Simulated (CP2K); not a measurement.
# InCl (SMILES [Cl][In]): r2SCAN/TZV2P-MOLOPT-SCAN-GTH (core potential)

Aim: the vertical ionisation energy of InCl at r2SCAN/TZV2P-MOLOPT-SCAN-GTH (core potential), from 2 runs. 

The results are computed with CP2K 2026.2.

1 further run of the same task is left out (set aside as unsound or not needed).

**1. The system as given**

The species is InCl (2 atoms), meant as a singlet with charge 0. SMILES: `[Cl][In]`. The coordinates come from a PBE0-D4/def2-TZVP relaxation.

Bond lengths: Cl1–In2 2.414 Å.

**2. A single-point energy at r2SCAN/TZV2P-MOLOPT-SCAN-GTH (core potential)**

run.inp

```
&global
 project run
 run_type ENERGY
 print_level MEDIUM
&end

&force_eval
 method QS
 &dft
  basis_set_file_name BASIS_MOLOPT_UZH
  potential_file_name POTENTIAL_UZH
  charge 0
  multiplicity 1
  &qs
   method GPW
   eps_default 1.0E-10
  &end
  &mgrid
   cutoff 550
   rel_cutoff 50
   ngrids 4
  &end
  &poisson
   periodic NONE
   poisson_solver MULTIPOLE
  &end
  &scf
   scf_guess ATOMIC
   eps_scf 1.0E-06
   max_scf 100
   added_mos 5
   &diagonalization
    algorithm STANDARD
   &end
   &mixing
    method DIRECT_P_MIXING
    alpha 0.4
   &end
  &end
  &xc
   &xc_functional
    &mgga_x_r2scan
    &end
    &mgga_c_r2scan
    &end
   &end
  &end
  &print
   &moments
    periodic F
    reference COM
    max_moment 1
   &end
   &mo ON
    energies T
    occupation_numbers T
    ndigits 6
    &each
     qs_scf 0
    &end
    add_last NUMERIC
   &end
   &hirshfeld OFF
   &end
  &end
 &end
 &subsys
  &cell
   abc [angstrom] 7 7 9.4
   periodic NONE
  &end
  &coord
   Cl     0.000000     0.000000    -0.013930
   In     0.000000     0.000000     2.399590
  &end
  &topology
   &center_coordinates
   &end
  &end
  &kind Cl
   basis_set TZV2P-MOLOPT-SCAN-GTH-q7
   potential GTH-SCAN-q7
  &end
  &kind In
   basis_set TZV2P-MOLOPT-SCAN-GTH-q13
   potential GTH-SCAN-q13
  &end
 &end
&end
```

The run is started by

```sh
$ OMP_NUM_THREADS=1 cp2k.psmp -i run.inp > run.out 2>&1
```

Output:

```text
CP2K| version string:                                       CP2K version 2026.2
[...]
 GLOBAL| Method name                                                        CP2K
[...]
 GLOBAL| Run type                                                         ENERGY
[...]
 DFT| Spin restricted Kohn-Sham (RKS) calculation                            RKS
 DFT| Multiplicity                                                             1
[...]
 DFT| Charge                                                                   0
[...]
 FUNCTIONAL| MGGA_X_R2SCAN:
[...]
 FUNCTIONAL| MGGA_C_R2SCAN:
[...]
 QS| Method:                                                                 GPW
[...]
 QS| Density cutoff [a.u.]:                                                275.0
[...]
 QS| Relative density cutoff [a.u.]:                                        25.0
[...]
                             - Atoms:                                          2
[...]
                             - Spherical basis functions:                     70
[...]
 Number of electrons:                                                         20
[...]
     1 P_Mix/Diag. 0.40E+00    1.1     0.35321388       -70.8109118732 -7.08E+01
[...]
    13 DIIS/Diag.  0.20E-06    1.2     0.00000020       -70.9158889109  6.93E-12
  *** SCF run converged in    13 steps ***
[...]
  Overlap energy of the core charge distribution:               0.00000000018097
  Self energy of the core charge distribution:               -123.69944095152329
  Core Hamiltonian energy:                                     35.35384907939985
  Hartree energy:                                              27.18132826856710
  Exchange-correlation energy:                                 -9.75162530751816
  Total energy:                                               -70.91588891089351
[...]
                     Mulliken Population Analysis
 #  Atom  Element  Kind  Atomic population                           Net charge
       1     Cl       1          7.496566                             -0.496566
       2     In       2         12.503434                              0.496566
 # Total charge                             20.000000                  0.000000
[...]
  Dipole moment [Debye]
    X=  0.5295569E-08 Y=  0.5295590E-08 Z=  0.3247011E+01  Total=      3.2470111
 ENERGY| Total FORCE_EVAL ( QS ) energy [hartree]            -70.915888910893514
[...]
```

Run time: 17 s. Hardware: 1 thread of Arm Neoverse V2, shared host; peak memory 0.64 GiB.

**3. The doublet cation at the same level**

gas.inp

```
&GLOBAL
  PROJECT gas
  RUN_TYPE ENERGY
  PRINT_LEVEL MEDIUM
&END GLOBAL

&FORCE_EVAL
  METHOD QUICKSTEP
  &DFT
    BASIS_SET_FILE_NAME BASIS_MOLOPT_UZH
    POTENTIAL_FILE_NAME POTENTIAL_UZH
    CHARGE 1
    MULTIPLICITY 2
    UKS T
    &QS
      METHOD GPW
      EPS_DEFAULT 1.0E-10
    &END QS
    &MGRID
      CUTOFF 550
      REL_CUTOFF 50
      NGRIDS 4
    &END MGRID
    &POISSON
      PERIODIC NONE
      POISSON_SOLVER MULTIPOLE
    &END POISSON
    &SCF
      SCF_GUESS ATOMIC
      EPS_SCF 1.0E-06
      MAX_SCF 50
      &OT ON
        MINIMIZER DIIS
        PRECONDITIONER FULL_ALL
      &END OT
      &OUTER_SCF
        EPS_SCF 1.0E-06
        MAX_SCF 8
      &END OUTER_SCF
    &END SCF
    &XC
      &XC_FUNCTIONAL
        &MGGA_X_R2SCAN
        &END MGGA_X_R2SCAN
        &MGGA_C_R2SCAN
        &END MGGA_C_R2SCAN
      &END XC_FUNCTIONAL
    &END XC
    &PRINT
      &MOMENTS
        PERIODIC F
        REFERENCE COM
        MAX_MOMENT 1
      &END MOMENTS
      &MO_CUBES
        NLUMO 1
        NHOMO -1
        WRITE_CUBE F
      &END MO_CUBES
      &HIRSHFELD OFF
      &END HIRSHFELD
    &END PRINT
  &END DFT
  &SUBSYS
    &CELL
      ABC [angstrom] 7 7 9.4
      PERIODIC NONE
    &END CELL
    &COORD
      UNIT bohr
      Cl     0.0000000     0.0000000    -0.0263239
      In     0.0000000     0.0000000     4.5345679
    &END COORD
    &TOPOLOGY
      &CENTER_COORDINATES
      &END CENTER_COORDINATES
    &END TOPOLOGY
    &KIND Cl
      BASIS_SET TZV2P-MOLOPT-SCAN-GTH-q7
      POTENTIAL GTH-SCAN-q7
    &END KIND
    &KIND In
      BASIS_SET TZV2P-MOLOPT-SCAN-GTH-q13
      POTENTIAL GTH-SCAN-q13
    &END KIND
  &END SUBSYS
&END FORCE_EVAL
```

The run is started by

```sh
$ OMP_NUM_THREADS=1 cp2k.psmp gas.inp > gas.out
```

Output:

```text
CP2K| version string:                                       CP2K version 2026.2
[...]
 GLOBAL| Method name                                                        CP2K
[...]
 GLOBAL| Run type                                                         ENERGY
[...]
 DFT| Spin unrestricted (spin-polarized) Kohn-Sham calculation               UKS
 DFT| Multiplicity                                                             2
[...]
 DFT| Charge                                                                   1
[...]
 FUNCTIONAL| MGGA_X_R2SCAN:
[...]
 FUNCTIONAL| MGGA_C_R2SCAN:
[...]
 QS| Method:                                                                 GPW
[...]
 QS| Density cutoff [a.u.]:                                                275.0
[...]
 QS| Relative density cutoff [a.u.]:                                        25.0
[...]
                             - Atoms:                                          2
[...]
                             - Spherical basis functions:                     70
[...]
 Number of electrons:                                                         10
[...]
     1 OT DIIS     0.15E+00    2.1     0.11487745       -69.2697167292 -6.93E+01
[...]
    29 OT DIIS     0.15E+00    2.4     0.00000082       -70.5697039410 -6.57E-10
  *** SCF run converged in    29 steps ***
[...]
  Overlap energy of the core charge distribution:               0.00000000018097
  Self energy of the core charge distribution:               -123.69944095152329
  Core Hamiltonian energy:                                     35.14266297951045
  Hartree energy:                                              27.46389829379304
  Exchange-correlation energy:                                 -9.47682426297642
  Total energy:                                               -70.56970394101523
[...]
                     Mulliken Population Analysis
 #  Atom  Element  Kind  Atomic population (alpha,beta) Net charge  Spin moment
       1     Cl       1         3.788295     3.330064    -0.118359     0.458231
       2     In       2         6.211705     5.669936     1.118359     0.541769
 # Total charge and spin       10.000000     9.000000     1.000000     1.000000
[...]
  Dipole moment [Debye]
    X= -0.3194622E-04 Y=  0.4434641E-04 Z=  0.2980081E+01  Total=      2.9800814
[...]
 HOMO - LUMO gap [eV] :    1.306649
 ENERGY| Total FORCE_EVAL ( QS ) energy [hartree]            -70.569703941015234
[...]
```

Run time: 72 s. Hardware: 1 thread of Arm Neoverse V2, shared host; peak memory 0.83 GiB.

**4. Results**

Level: r2SCAN/TZV2P-MOLOPT-SCAN-GTH (core potential).

```
                                          quantity         value
                        singlet InCl: total energy  -70.91589 Eh
                       singlet InCl: dipole moment        3.25 D
                         singlet InCl: HOMO energy      -6.40 eV
                         singlet InCl: LUMO energy      -2.20 eV
                       singlet InCl: HOMO–LUMO gap       4.20 eV
                      doublet cation: total energy  -70.56970 Eh
doublet cation: HOMO energy (highest over α and β)     -13.67 eV
 doublet cation: LUMO energy (lowest over α and β)     -12.37 eV
                              doublet cation: ⟨S²⟩         0.760
vertical ionisation energy (to the doublet cation)      9.420 eV
```

What this shows: Removing an electron at fixed nuclei costs 9.42 eV (909 kJ/mol). −ε(HOMO) before ionisation, 6.40 eV, is 3.02 eV below this ionisation energy.
